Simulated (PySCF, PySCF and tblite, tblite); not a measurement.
**C9H8O: conformers and averaged spectra**

Aim: find the conformers of C9H8O (`C=CC(=O)c1ccccc1`), weigh them, and average their properties.

Computed with tblite 0.8.0 (tight binding) and PySCF 2.14.0 (DFT, with response routines of our own); each step states its level. Atoms count from 0 throughout.

### Step 1. The molecule as given

18 atoms, charge 0, multiplicity 1; geometry from: MMFF94s geometry.

Bonds of the start (Å): C0–C1 1.35, C0–H10 1.08, C0–H11 1.09, C1–C2 1.48, C1–H12 1.07, C2–C4 1.50, C2–O3 1.23, C4–C5 1.41, C4–C9 1.40, C5–C6 1.39, C5–H13 1.09, C6–C7 1.40, C6–H14 1.08, C7–C8 1.39, C7–H15 1.10, C8–C9 1.39, C8–H16 1.09, C9–H17 1.08.

### Step 2. GFN2-xTB relaxation, conformer 1

Job settings and geometry (Å):

```
{"job": {"xc": "GFN2-xTB", "basis": "xTB", "kind": "relax"}, "charge": 0, "multiplicity": 1}
C      3.572000     0.586200     0.002700
C      2.335500     0.067100    -0.148300
C      1.179400     0.689500     0.537900
O      1.305800     1.592500     1.357500
C     -0.188500     0.180900     0.209600
C     -0.507900    -0.360700    -1.052900
C     -1.797200    -0.814900    -1.311800
C     -2.775700    -0.723700    -0.319500
C     -2.473400    -0.176600     0.919500
C     -1.190600     0.284800     1.184000
H      4.423400     0.130300    -0.469900
H      3.727300     1.481200     0.598900
H      2.188400    -0.836500    -0.710400
H      0.237700    -0.413800    -1.849400
H     -2.046300    -1.228000    -2.279300
H     -3.792300    -1.081300    -0.515800
H     -3.246300    -0.089700     1.686000
H     -0.960000     0.719300     2.149600
```

Command:

```sh
> OMP_NUM_THREADS=1 python ens_run.py task.json out
```

This one command runs the whole study; its stages follow in the order run.

Output:

```text
step      E/eV     max force
  0    -744.19275    1.339
  1    -744.21737    1.013
  2    -744.23431    0.248
  3    -744.24147    0.259
  4    -744.24473    0.181
  5    -744.24566    0.118
  6    -744.24664    0.097
  7    -744.24804    0.142
  8    -744.24906    0.108
  9    -744.24969    0.052
 10    -744.25022    0.076
 11    -744.25066    0.103
 12    -744.25097    0.062
 13    -744.25114    0.030
 14    -744.25114    0.030
 15    -744.25121    0.025
 16    -744.25135    0.028
 17    -744.25138    0.024
 18    -744.25143    0.024
 19    -744.25149    0.022
 20    -744.25152    0.016
 21    -744.25156    0.020
 22    -744.25160    0.027
 23    -744.25164    0.026
 24    -744.25169    0.021
 25    -744.25175    0.020
 26    -744.25180    0.021
 27    -744.25185    0.018
 28    -744.25188    0.013
 29    -744.25192    0.014
 30    -744.25195    0.014
 31    -744.25198    0.016
 32    -744.25202    0.016
 33    -744.25208    0.021
 34    -744.25215    0.025
 35    -744.25222    0.020
 36    -744.25227    0.018
 37    -744.25231    0.016
 38    -744.25235    0.016
 39    -744.25238    0.016
 40    -744.25241    0.013
 41    -744.25244    0.016
 42    -744.25246    0.015
 43    -744.25248    0.011
 44    -744.25250    0.010
 45    -744.25252    0.013
 46    -744.25255    0.017
 47    -744.25258    0.017
 48    -744.25261    0.014
 49    -744.25264    0.013
 50    -744.25265    0.013
 51    -744.25267    0.013
 52    -744.25270    0.016
 53    -744.25274    0.018
 54    -744.25277    0.015
 55    -744.25280    0.010
 56    -744.25282    0.011
 57    -744.25283    0.012
 58    -744.25285    0.012
 59    -744.25287    0.010
 60    -744.25289    0.009
 61    -744.25291    0.009
 62    -744.25292    0.009
 63    -744.25294    0.010
 64    -744.25295    0.009
 65    -744.25297    0.009
 66    -744.25298    0.010
 67    -744.25299    0.012
 68    -744.25301    0.013
 69    -744.25302    0.010
 70    -744.25303    0.008
 71    -744.25304    0.008
 72    -744.25305    0.007
 73    -744.25305    0.007
 74    -744.25306    0.007
 75    -744.25307    0.007
 76    -744.25308    0.007
 77    -744.25308    0.007
 78    -744.25309    0.008
 79    -744.25310    0.007
 80    -744.25311    0.005
 81    -744.25311    0.004
```

Gain 0.060 eV; displacement 0.06 Å root mean square.

GFN2-xTB relaxation, conformer 2:

Job settings and geometry (Å):

```
{"job": {"xc": "GFN2-xTB", "basis": "xTB", "kind": "relax"}, "charge": 0, "multiplicity": 1}
C      2.685000     0.316000    -0.733200
C      2.428100    -0.808700    -0.070000
C      1.096500    -1.385900     0.225600
O      0.971400    -2.586200     0.378300
C     -0.108000    -0.509900     0.309200
C     -1.316700    -0.982400    -0.233700
C     -2.463300    -0.194700    -0.162100
C     -2.412500     1.057000     0.463100
C     -1.220500     1.514100     1.013900
C     -0.074100     0.735300     0.946500
H      1.885600     0.945600    -1.135700
H      3.695600     0.626100    -0.921800
H      3.250300    -1.443900     0.273100
H     -1.348900    -1.963000    -0.703900
H     -3.401000    -0.557200    -0.574500
H     -3.321300     1.661000     0.531200
H     -1.197800     2.487900     1.511900
H      0.842900     1.095000     1.403400
```

Output:

```text
step      E/eV     max force
  0    -744.18270    0.670
  1    -744.20417    0.349
  2    -744.21720    0.314
  3    -744.22369    0.231
  4    -744.22532    0.124
  5    -744.22670    0.117
  6    -744.22841    0.108
  7    -744.22976    0.100
  8    -744.23151    0.099
  9    -744.23290    0.108
 10    -744.23422    0.101
 11    -744.23556    0.083
 12    -744.23677    0.080
 13    -744.23763    0.066
 14    -744.23825    0.057
 15    -744.23879    0.058
 16    -744.23938    0.065
 17    -744.24002    0.067
 18    -744.24067    0.071
 19    -744.24124    0.070
 20    -744.24172    0.055
 21    -744.24211    0.048
 22    -744.24239    0.037
 23    -744.24239    0.037
 24    -744.24251    0.028
 25    -744.24275    0.034
 26    -744.24286    0.040
 27    -744.24310    0.035
 28    -744.24330    0.041
 29    -744.24349    0.035
 30    -744.24368    0.034
 31    -744.24386    0.035
 32    -744.24403    0.033
 33    -744.24420    0.031
 34    -744.24440    0.039
 35    -744.24459    0.034
 36    -744.24475    0.034
 37    -744.24488    0.038
 38    -744.24500    0.037
 39    -744.24513    0.029
 40    -744.24527    0.030
 41    -744.24540    0.024
 42    -744.24550    0.028
 43    -744.24560    0.023
 44    -744.24571    0.024
 45    -744.24581    0.028
 46    -744.24589    0.025
 47    -744.24596    0.021
 48    -744.24601    0.016
 49    -744.24606    0.019
 50    -744.24611    0.016
 51    -744.24615    0.020
 52    -744.24619    0.016
 53    -744.24622    0.010
 54    -744.24624    0.011
 55    -744.24625    0.009
 56    -744.24626    0.008
 57    -744.24627    0.007
 58    -744.24628    0.006
 59    -744.24628    0.006
 60    -744.24629    0.005
 61    -744.24629    0.005
 62    -744.24630    0.005
 63    -744.24630    0.005
 64    -744.24630    0.004
```

Relaxing gained 0.064 eV and moved the atoms by 0.08 Å on average (rms).

### Step 3. DFT optimisation, start 1: PBE0-D3(BJ)/def2-SVP

Job settings and geometry (Å):

```
{"job": {"kind": "geom", "xc": "PBE0", "basis": "def2-SVP", "d3": "d3bj", "grid": 1, "maxiter": 40}, "charge": 0, "multiplicity": 1}
C      3.529051     0.567316    -0.041371
C      2.311486     0.042913    -0.096163
C      1.163082     0.709253     0.563190
O      1.312314     1.614139     1.360176
C     -0.187687     0.191800     0.220468
C     -0.489532    -0.336683    -1.032603
C     -1.768896    -0.784972    -1.305737
C     -2.753454    -0.723336    -0.332564
C     -2.463411    -0.189985     0.913082
C     -1.191334     0.275382     1.184204
H      4.385042     0.100418    -0.498703
H      3.690867     1.501285     0.472990
H      2.118340    -0.893884    -0.597680
H      0.264270    -0.369348    -1.805490
H     -2.000001    -1.184681    -2.282290
H     -3.748389    -1.083968    -0.548548
H     -3.231476    -0.133318     1.670073
H     -0.949032     0.703987     2.145308
```

Output:

```text
step      E/eV     max force
  0    -11488.27898   0.6059
  1    -11488.34397   0.2037
  2    -11488.34957   0.5781
  3    -11488.35272   0.1973
  4    -11488.35151   0.7052
  5    -11488.35901   0.3513
  6    -11488.36284   0.1355
  7    -11488.36568   0.2187
  8    -11488.36900   0.1335
  9    -11488.37045   0.0723
 10    -11488.36893   0.2567
 11    -11488.37054   0.3071
 12    -11488.37160   0.0779
 13    -11488.37184   0.1030
 14    -11488.37241   0.0600
 15    -11488.37264   0.2100
 16    -11488.37352   0.1238
 17    -11488.37374   0.0597
 18    -11488.37381   0.0654
 19    -11488.37384   0.0279
 20    -11488.37388   0.0132
```

It took 2.9 min on 1 thread of AMD EPYC 9B45, shared host; peak memory 0.75 GiB.

The energy fell by 0.095 eV, and the atoms moved 0.34 Å (root mean square).

### Step 4. DFT optimisation, start 2: PBE0-D3(BJ)/def2-SVP

Job settings and geometry (Å):

```
{"job": {"kind": "geom", "xc": "PBE0", "basis": "def2-SVP", "d3": "d3bj", "grid": 1, "maxiter": 40}, "charge": 0, "multiplicity": 1}
C      2.588301     0.332538    -0.683876
C      2.403638    -0.791904    -0.006566
C      1.082731    -1.428458     0.202226
O      0.975857    -2.636375     0.271642
C     -0.099851    -0.533345     0.291662
C     -1.316142    -0.985598    -0.216405
C     -2.441637    -0.187265    -0.147275
C     -2.369252     1.060338     0.451780
C     -1.169955     1.505145     0.984744
C     -0.036529     0.716841     0.903027
H      1.764351     0.892427    -1.095999
H      3.574389     0.725572    -0.869737
H      3.243555    -1.373321     0.350416
H     -1.354951    -1.964388    -0.671046
H     -3.377875    -0.537850    -0.555534
H     -3.249529     1.683343     0.510681
H     -1.118566     2.470706     1.466187
H      0.892706     1.057910     1.335405
```

Output:

```text
step      E/eV     max force
  0    -11488.23039   0.6020
  1    -11488.29176   0.1762
  2    -11488.29742   0.2858
  3    -11488.29929   0.1609
  4    -11488.30121   0.1170
  5    -11488.30158   0.1332
  6    -11488.30191   0.0301
  7    -11488.30201   0.0110
```

Wall time 68 s (1 thread of AMD EPYC 9B45, shared host); peak memory 0.76 GiB.

The energy fell by 0.072 eV, and the atoms moved 0.14 Å (root mean square).

### Step 5. Shieldings, conformer 1: PBE0/pcSseg-1 in chloroform

Job settings and geometry (Å):

```
{"job": {"xc": "PBE0", "basis": "pcSseg-1", "solvent": "chloroform", "kind": "nmr", "pop": true}, "charge": 0, "multiplicity": 1}
C      3.572564     0.648594     0.012156
C      2.340432     0.237299    -0.300192
C      1.196024     0.557759     0.600613
O      1.375406     1.180982     1.629230
C     -0.179426     0.099679     0.228976
C     -0.486358    -0.561362    -0.967377
C     -1.795889    -0.950184    -1.241802
C     -2.810321    -0.686047    -0.323617
C     -2.514599    -0.027198     0.871646
C     -1.209896     0.363594     1.143205
H      4.433079     0.427480    -0.623537
H      3.729934     1.222848     0.930586
H      2.166831    -0.339662    -1.210199
H      0.290796    -0.775656    -1.702167
H     -2.024966    -1.462048    -2.179113
H     -3.836267    -0.993752    -0.539868
H     -3.308635     0.181136     1.592660
H     -0.947469     0.882856     2.067141
```

Output:

```text
coarse grid: 15824 points
cycle   1  E = -422.2360304662  dE =  1.662e+00  |g| = 7.869e-01  |ddm| = 4.262e+00
cycle   2  E = -421.9086055467  dE =  3.274e-01  |g| = 1.523e+00  |ddm| = 2.936e+00
cycle   3  E = -422.3559906918  dE = -4.474e-01  |g| = 1.613e-01  |ddm| = 2.265e+00
cycle   4  E = -422.3619772018  dE = -5.987e-03  |g| = 5.156e-02  |ddm| = 2.157e-01
cycle   5  E = -422.3625817435  dE = -6.045e-04  |g| = 1.316e-02  |ddm| = 6.605e-02
cycle   6  E = -422.3626197451  dE = -3.800e-05  |g| = 4.279e-03  |ddm| = 1.364e-02
cycle   7  E = -422.3626238883  dE = -4.143e-06  |g| = 1.530e-03  |ddm| = 4.651e-03
final grid: 155056 points
cycle   8  E = -422.4331583266  dE = -2.380e-05  |g| = 1.205e-02  |ddm| = 5.759e-02
cycle   9  E = -422.4330982075  dE =  6.012e-05  |g| = 2.148e-02  |ddm| = 3.630e-02
cycle  10  E = -422.4331892316  dE = -9.102e-05  |g| = 2.511e-03  |ddm| = 2.445e-02
cycle  11  E = -422.4331905195  dE = -1.288e-06  |g| = 3.669e-04  |ddm| = 2.508e-03
cycle  12  E = -422.4331905483  dE = -2.886e-08  |g| = 1.724e-04  |ddm| = 5.425e-04
cycle  13  E = -422.4331905560  dE = -7.671e-09  |g| = 3.894e-05  |ddm| = 2.046e-04
cycle  14  E = -422.4331905563  dE = -3.408e-10  |g| = 1.032e-05  |ddm| = 3.841e-05
converged SCF energy = -422.4331905563

GIAO shielding tensors (ppm)
atom      isotropic    diamagn.    paramagn.     s11        s22        s33       span
  0 C       40.700     251.530    -210.831    -83.001     29.782    175.319    258.320
  1 C       49.880     259.630    -209.749    -72.973     61.881    160.733    233.706
  2 C       -4.494     244.676    -249.170    -89.738    -22.510     98.766    188.505
  3 O     -210.055     402.384    -612.440   -724.198   -319.327    413.358   1137.556
  4 C       45.155     262.353    -217.198    -46.666     18.752    163.380    210.046
  5 C       49.678     252.250    -202.572    -51.188     22.995    177.227    228.416
  6 C       50.171     253.135    -202.964    -60.555     34.730    176.338    236.893
  7 C       43.574     254.187    -210.613    -69.888     24.550    176.059    245.948
  8 C       49.534     254.287    -204.753    -60.417     32.618    176.401    236.817
  9 C       48.539     248.810    -200.271    -60.350     20.550    185.417    245.767
 10 H       24.668      26.624      -1.956     22.286     24.069     27.648      5.362
 11 H       23.916      29.731      -5.815     21.209     22.475     28.064      6.855
 12 H       23.515      33.060      -9.545     20.150     20.675     29.719      9.569
 13 H       22.944      33.388     -10.445     18.501     22.913     27.417      8.916
 14 H       23.453      29.714      -6.261     19.915     23.937     26.507      6.591
 15 H       23.355      28.493      -5.138     20.166     23.540     26.358      6.192
 16 H       23.401      29.095      -5.694     19.770     23.974     26.458      6.688
 17 H       22.564      32.865     -10.301     17.799     22.776     27.117      9.318
```

It took 27 s on 1 thread of AMD EPYC 9B45, shared host; peak memory 1.1 GiB.

In short: HOMO -7.59 eV, LUMO -2.21 eV; dipole 3.56 D.

Orbitals, density, ELF and potential are computed afterwards from the orbital file.

Frontier orbitals at PBE0/pcSseg-1, with the share of their density that lies nearest to each atom:

```
orbital  energy (eV)                                                  lies on
   HOMO        -7.59  C6, C9 about 24 % each; C4, C7 about 10 % each; O3 10 %
   LUMO        -2.21                                C2 22 %; O3 17 %; C0 15 %
```

ELF in a plane through or near 18 of the atoms.

Ten even steps from '0' (0.00) to '9' (1.00):
```
0000000000000000000000000000
0000000000000000000000000000
0000000000000000000000000000
0000000000110038500000000000
0000000013564079900385000000
0000000058897099913999300000
0000187048377079846999400000
0000699804774142592696000000
0000399811476658571530000000
0000165365928286228855620000
0005891178642587224779980000
0008998552710562659489990000
0008997159921961963527940000
0000670069906994479700000000
0000000028706991199930000000
0000000000002850099940000000
0000000000000000079810000000
0000000000000000000000000000
0000000000000000000000000000
0000000000000000000000000000
```
The map spans 14.0 Å across and 10.0 Å up, centred on the molecule. Atoms in the plane (x, y in Å): C0 (-3.6, -0.1), C1 (-2.3, -0.4), C2 (-1.3, 0.7), O3 (-1.6, 1.8), C4 (0.2, 0.3), C5 (0.6, -1.1), C6 (2.0, -1.3), C7 (2.9, -0.3), C8 (2.5, 1.0), C9 (1.1, 1.3), H10 (-4.4, -0.8), H11 (-3.9, 1.0), H12 (-2.0, -1.4), H13 (-0.1, -1.9), H14 (2.3, -2.4), H15 (4.0, -0.5), H16 (3.2, 1.8), H17 (0.7, 2.3).

log10 of the density (e/Å³) in the same plane.

Ten even steps from ' ' (-4.0) to '@' (2.3):
```
                                                        
                                                        
                    ................                    
                ::--------::------::::::::..            
            ..::--========--==++==----------..          
        ..::::--==++****++==++****====++++==::..        
      ..::--======**####**==++****++++****++--..        
      ::--++++++==++####**++**##@@**##****==--..        
    ..::==++****++++**@@************##**++==--::..      
    ..--==++**********##****@@**++++******++==--..      
    ::--++**####**%%**++++******++++**@@****++--::      
    ::==++********##**++==****##************++--::      
    ..--==++++==++****====****##**%%****++++==--..      
      ::--------==++++==++****++++****++==--::..        
      ....::::::--====--==++++====****++--::..          
              ....::::::----------==++==--::            
                    ......::::::::--==--::..            
                                ....::....              
                                                        
                                                        
```
The map spans 14.0 Å across and 10.0 Å up, centred on the molecule. Atoms in the plane (x, y in Å): C0 (-3.6, -0.1), C1 (-2.3, -0.4), C2 (-1.3, 0.7), O3 (-1.6, 1.8), C4 (0.2, 0.3), C5 (0.6, -1.1), C6 (2.0, -1.3), C7 (2.9, -0.3), C8 (2.5, 1.0), C9 (1.1, 1.3), H10 (-4.4, -0.8), H11 (-3.9, 1.0), H12 (-2.0, -1.4), H13 (-0.1, -1.9), H14 (2.3, -2.4), H15 (4.0, -0.5), H16 (3.2, 1.8), H17 (0.7, 2.3).

On the surface of density 0.002 e/bohr³ the electrostatic potential runs from -1.92 V near O3 to 1.44 V near H12.

### Step 6. Single-point energy, conformer 1: PBE0/def2-SVPD in chloroform

Changed since step 5:

```diff
@@ -1,2 +1,2 @@
-{"job": {"xc": "PBE0", "basis": "pcSseg-1", "solvent": "chloroform", "kind": "nmr", "pop": true}, "charge": 0, "multiplicity": 1}
+{"job": {"xc": "PBE0", "basis": "def2-SVPD", "solvent": "chloroform", "kind": "sp"}, "charge": 0, "multiplicity": 1}
 C      3.572564     0.648594     0.012156
```

Output:

```text
coarse grid: 15824 points
cycle   1  E = -422.0048044305  dE =  1.569e+00  |g| = 7.582e-01  |ddm| = 2.640e+01
cycle   2  E = -421.6709879596  dE =  3.338e-01  |g| = 1.503e+00  |ddm| = 7.284e+00
cycle   3  E = -422.1218199554  dE = -4.508e-01  |g| = 1.513e-01  |ddm| = 3.550e+00
cycle   4  E = -422.1271706666  dE = -5.351e-03  |g| = 5.311e-02  |ddm| = 1.148e+00
cycle   5  E = -422.1278444794  dE = -6.738e-04  |g| = 1.203e-02  |ddm| = 3.951e-01
cycle   6  E = -422.1278783955  dE = -3.392e-05  |g| = 3.816e-03  |ddm| = 6.456e-02
cycle   7  E = -422.1278817671  dE = -3.372e-06  |g| = 1.255e-03  |ddm| = 1.510e-02
final grid: 155056 points
cycle   8  E = -422.1973100126  dE = -2.828e-05  |g| = 1.084e-02  |ddm| = 3.387e-01
cycle   9  E = -422.1972587818  dE =  5.123e-05  |g| = 1.938e-02  |ddm| = 1.469e-01
cycle  10  E = -422.1973362522  dE = -7.747e-05  |g| = 2.338e-03  |ddm| = 5.973e-02
cycle  11  E = -422.1973374512  dE = -1.199e-06  |g| = 2.978e-04  |ddm| = 1.321e-02
cycle  12  E = -422.1973374697  dE = -1.851e-08  |g| = 1.449e-04  |ddm| = 2.000e-03
cycle  13  E = -422.1973374754  dE = -5.674e-09  |g| = 3.874e-05  |ddm| = 8.593e-04
cycle  14  E = -422.1973374758  dE = -3.643e-10  |g| = 1.179e-05  |ddm| = 1.807e-04
converged SCF energy = -422.1973374758
```

Wall time 14 s (1 thread of AMD EPYC 9B45, shared host); peak memory 1.1 GiB.

Key values: HOMO -7.58 eV, LUMO -2.28 eV; dipole 3.71 D.

### Step 7. Shieldings, conformer 2: PBE0/pcSseg-1 in chloroform

Job settings and geometry (Å):

```
{"job": {"xc": "PBE0", "basis": "pcSseg-1", "solvent": "chloroform", "kind": "nmr", "pop": false}, "charge": 0, "multiplicity": 1}
C      2.738708     0.340097    -0.607629
C      2.440807    -0.820332    -0.013757
C      1.074294    -1.393826     0.122613
O      0.939209    -2.601430     0.109504
C     -0.117744    -0.496598     0.238415
C     -1.352718    -1.001989    -0.189665
C     -2.504946    -0.232974    -0.078203
C     -2.440506     1.042382     0.487113
C     -1.221562     1.541930     0.942300
C     -0.062413     0.778956     0.814899
H      1.961924     1.011686    -0.984611
H      3.777901     0.642779    -0.763634
H      3.233785    -1.506596     0.301887
H     -1.380294    -2.010851    -0.607234
H     -3.461510    -0.628934    -0.427657
H     -3.347004     1.645506     0.580655
H     -1.172898     2.530721     1.404696
H      0.886209     1.165788     1.191641
```

Output:

```text
coarse grid: 15824 points
cycle   1  E = -422.2361122876  dE =  1.652e+00  |g| = 7.799e-01  |ddm| = 4.187e+00
cycle   2  E = -421.9179327298  dE =  3.182e-01  |g| = 1.506e+00  |ddm| = 2.538e+00
cycle   3  E = -422.3535800301  dE = -4.356e-01  |g| = 1.641e-01  |ddm| = 1.942e+00
cycle   4  E = -422.3598231981  dE = -6.243e-03  |g| = 5.263e-02  |ddm| = 2.170e-01
cycle   5  E = -422.3604388188  dE = -6.156e-04  |g| = 1.590e-02  |ddm| = 6.691e-02
cycle   6  E = -422.3604968473  dE = -5.803e-05  |g| = 4.966e-03  |ddm| = 1.656e-02
cycle   7  E = -422.3605026187  dE = -5.771e-06  |g| = 1.547e-03  |ddm| = 4.939e-03
final grid: 155056 points
cycle   8  E = -422.4310970650  dE = -2.543e-05  |g| = 1.322e-02  |ddm| = 5.383e-02
cycle   9  E = -422.4310189906  dE =  7.807e-05  |g| = 2.429e-02  |ddm| = 3.556e-02
cycle  10  E = -422.4311332777  dE = -1.143e-04  |g| = 2.575e-03  |ddm| = 2.421e-02
cycle  11  E = -422.4311346885  dE = -1.411e-06  |g| = 3.604e-04  |ddm| = 2.381e-03
cycle  12  E = -422.4311347146  dE = -2.609e-08  |g| = 1.726e-04  |ddm| = 5.114e-04
cycle  13  E = -422.4311347224  dE = -7.828e-09  |g| = 4.308e-05  |ddm| = 2.107e-04
cycle  14  E = -422.4311347228  dE = -4.418e-10  |g| = 1.234e-05  |ddm| = 4.708e-05
converged SCF energy = -422.4311347228

GIAO shielding tensors (ppm)
atom      isotropic    diamagn.    paramagn.     s11        s22        s33       span
  0 C       41.346     258.700    -217.354    -78.887     36.370    166.555    245.442
  1 C       39.484     258.464    -218.980    -68.017     52.206    134.264    202.281
  2 C      -15.436     244.600    -260.036    -94.857    -42.809     91.358    186.216
  3 O     -280.008     401.850    -681.858   -858.247   -336.090    354.313   1212.560
  4 C       44.201     264.288    -220.087    -49.039     19.308    162.335    211.374
  5 C       48.129     249.481    -201.352    -60.798     24.915    180.268    241.065
  6 C       49.290     254.098    -204.808    -61.152     32.185    176.837    237.989
  7 C       44.442     254.147    -209.705    -69.169     26.299    176.195    245.365
  8 C       51.202     253.846    -202.645    -58.147     35.066    176.686    234.833
  9 C       47.002     252.110    -205.109    -52.741     20.992    172.753    225.494
 10 H       24.927      33.107      -8.180     20.457     24.808     29.518      9.061
 11 H       24.550      27.048      -2.499     22.200     24.724     26.725      4.526
 12 H       24.562      28.415      -3.853     22.888     23.217     27.581      4.693
 13 H       23.012      32.312      -9.299     19.066     22.854     27.117      8.051
 14 H       23.399      29.254      -5.854     19.924     23.965     26.308      6.384
 15 H       23.357      28.891      -5.534     20.219     23.601     26.250      6.031
 16 H       23.522      30.090      -6.568     20.037     23.982     26.546      6.509
 17 H       23.246      33.529     -10.283     19.586     22.272     27.880      8.294
```

Wall time 21 s (1 thread of AMD EPYC 9B45, shared host); peak memory 1.2 GiB.

This run: HOMO -7.47 eV, LUMO -1.95 eV; dipole 4.20 D.

(Continued in part 2 of 2.)
